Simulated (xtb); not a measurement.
# AuPH3Cl3 (AuCl3(PH3)) at GFN1-xTB

What is the vertical ionisation energy of AuPH3Cl3 (AuCl3(PH3)) at GFN1-xTB? 

The results are computed with xtb 6.7.1.

10 further runs of the same task are left out: 10 set aside as unsound or not needed.

## 1. Starting point

AuPH3Cl3: 8 atoms, total charge 0, spin state singlet. SMILES: `[PH3]->[Au]([Cl])([Cl])[Cl]`. Geometry: a GFN2-xTB relaxation, a rough one for these elements and not checked as a minimum.

Bond lengths: Au1–Cl2 2.331 Å, Au1–Cl3 2.263 Å, Au1–Cl4 2.267 Å, Au1–P5 2.314 Å, P5–H6 1.369 Å, P5–H7 1.369 Å, P5–H8 1.392 Å. Some angles: Cl2–Au1–Cl3 101.1°, Cl2–Au1–Cl4 166.9°, Cl2–Au1–P5 69.7°, Cl3–Au1–Cl4 92.0°, Cl3–Au1–P5 170.9°, Cl4–Au1–P5 97.1°, Au1–P5–H6 117.3°, Au1–P5–H7 117.4°, Au1–P5–H8 119.1°, H6–P5–H7 100.7°.

## 2. Energy and forces at GFN1-xTB

The input, geom.xyz:

```xyz
8
AuCl3(PH3)
Au    -0.156170     1.175440    -0.011330
Cl     2.098370     0.593380     0.087300
Cl    -0.024310     3.434500    -0.032650
Cl    -2.420060     1.228130    -0.122040
P      0.077330    -1.126440     0.014380
H      0.692570    -1.683500     1.103640
H      0.795050    -1.698700    -1.001940
H     -1.062790    -1.922810    -0.037360
```

The run is started by

```
$ xtb --json --gfn 1 --grad -P 1 -- geom.xyz | tee geom.out
```

The log of the run:

```text
* xtb version 6.7.1
[...]
          :  # basis functions                  56          :
[...]
          :  # electrons                        40          :
[...]
          :  Hamiltonian                  GFN1-xTB          :
[...]
          :  net charge                          0          :
          :  unpaired electrons                  0          :
[...]
   *** convergence criteria satisfied after 11 iterations ***
[...]
         ::                     SUMMARY                     ::
         :::::::::::::::::::::::::::::::::::::::::::::::::::::
         :: total energy             -21.009871239378 Eh    ::
         :: gradient norm              0.010648549320 Eh/a0 ::
         :: HOMO-LUMO gap              2.575256652612 eV    ::
         ::.................................................::
         :: SCC energy               -21.047437096248 Eh    ::
         :: -> electrostatic           0.073283725246 Eh    ::
         :: repulsion energy           0.042607417845 Eh    ::
         :: dispersion energy         -0.005041560975 Eh    ::
         :: halogen bond corr.         0.000000000000 Eh    ::
         :: add. restraining           0.000000000000 Eh    ::
         :: total charge              -0.000000000000 e     ::
         :::::::::::::::::::::::::::::::::::::::::::::::::::::
[...]
        20        2.0000           -0.4477550             -12.1840 (HOMO)
        21                         -0.3531161              -9.6088 (LUMO)
[...]
     #   Z sym  total        # sym  WBO       # sym  WBO       # sym  WBO
 ---------------------------------------------------------------------------
     1  79      3.211 --     3      0.922     4      0.878     2      0.673
                             5      0.622
     2  17      1.166 --     1      0.673     5      0.323     4      0.117
     3  17      1.061 --     1      0.922
     4  17      1.057 --     1      0.878     2      0.117
     5  15      3.786 --     6      0.915     7      0.915     8      0.901
                             1      0.622     2      0.323
     6   1      0.999 --     5      0.915
     7   1      1.000 --     5      0.915
     8   1      0.984 --     5      0.901
 ---------------------------------------------------------------------------
[...]
          | TOTAL ENERGY              -21.009871239378 Eh   |
          | GRADIENT NORM               0.010648549320 Eh/α |
          | HOMO-LUMO GAP               2.575256652612 eV   |
           -------------------------------------------------
[...]
```

Standard error:

```text
normal termination of xtb
```

It took 0.042 s on 1 thread of Arm Neoverse N1, shared host.

## 3. The doublet cation, same level

The input, coord:

```
$coord angs
    -0.1561700     1.1754400    -0.0113300  Au
     2.0983700     0.5933800     0.0873000  Cl
    -0.0243100     3.4345000    -0.0326500  Cl
    -2.4200600     1.2281300    -0.1220400  Cl
     0.0773300    -1.1264400     0.0143800  P
     0.6925700    -1.6835000     1.1036400  H
     0.7950500    -1.6987000    -1.0019400  H
    -1.0627900    -1.9228100    -0.0373600  H
$end
```

The run is started by

```
$ xtb --gfn 1 --grad -c 1 --uhf 1 -- coord | tee run.log
```

The log of the run:

```text
* xtb version 6.7.1
[...]
          :  # basis functions                  56          :
[...]
          :  # electrons                        39          :
[...]
          :  Hamiltonian                  GFN1-xTB          :
[...]
          :  net charge                          1          :
          :  unpaired electrons                  1          :
[...]
   *** convergence criteria satisfied after 14 iterations ***
[...]
         ::                     SUMMARY                     ::
         :::::::::::::::::::::::::::::::::::::::::::::::::::::
         :: total energy             -20.477677114044 Eh    ::
         :: gradient norm              0.029017385732 Eh/a0 ::
         :: HOMO-LUMO gap              2.634227324452 eV    ::
         ::.................................................::
         :: SCC energy               -20.515242970914 Eh    ::
         :: -> electrostatic           0.167520875031 Eh    ::
         :: repulsion energy           0.042607417845 Eh    ::
         :: dispersion energy         -0.005041560975 Eh    ::
         :: halogen bond corr.         0.000000000000 Eh    ::
         :: add. restraining           0.000000000000 Eh    ::
         :: total charge               1.000000000000 e     ::
         :::::::::::::::::::::::::::::::::::::::::::::::::::::
[...]
        20        1.0098           -0.6174944             -16.8029 (HOMO)
        21                         -0.5206883             -14.1687 (LUMO)
[...]
     #   Z sym  total        # sym  WBO       # sym  WBO       # sym  WBO
 ---------------------------------------------------------------------------
     1  79      3.826 --     3      1.147     4      1.050     2      0.822
                             5      0.680
     2  17      1.399 --     1      0.822     5      0.307     4      0.154
     3  17      1.472 --     1      1.147     4      0.127
     4  17      1.371 --     1      1.050     2      0.154     3      0.127
     5  15      3.788 --     6      0.898     7      0.898     8      0.884
                             1      0.680     2      0.307
     6   1      0.987 --     5      0.898
     7   1      0.988 --     5      0.898
     8   1      0.971 --     5      0.884
 ---------------------------------------------------------------------------
[...]
          | TOTAL ENERGY              -20.477677114044 Eh   |
          | GRADIENT NORM               0.029017385732 Eh/α |
          | HOMO-LUMO GAP               2.634227324452 eV   |
           -------------------------------------------------
[...]
```

Standard error:

```text
normal termination of xtb
```

It took 0.046 s on 1 thread of Arm Neoverse N1, shared host.

## 4. Outcome

At GFN1-xTB:

```
                                          quantity          value
                    singlet AuPH3Cl3: total energy   -21.00987 Eh
                   singlet AuPH3Cl3: dipole moment         8.12 D
                     singlet AuPH3Cl3: HOMO energy      -12.18 eV
                     singlet AuPH3Cl3: LUMO energy       -9.61 eV
                   singlet AuPH3Cl3: HOMO–LUMO gap        2.58 eV
               singlet AuPH3Cl3: dispersion energy  -13.24 kJ/mol
        singlet AuPH3Cl3: largest force on an atom     0.372 eV/Å
                      doublet cation: total energy   -20.47768 Eh
       doublet cation: HOMO energy (partly filled)      -16.80 eV
                       doublet cation: LUMO energy      -14.17 eV
                 doublet cation: dispersion energy  -13.24 kJ/mol
          doublet cation: largest force on an atom     0.949 eV/Å
vertical ionisation energy (to the doublet cation)      14.482 eV
```

Removing an electron at fixed nuclei costs 14.48 eV (334 kcal/mol). The largest force (singlet AuPH3Cl3) is 0.37 eV/Å: the shape isn't a stationary point for this species at this level. xTB total energies overstate such differences by several eV unless an empirical shift is taken off; none is applied here. Mulliken charges (singlet AuPH3Cl3) run from -0.30 on Cl4 to +0.62 on Au1.
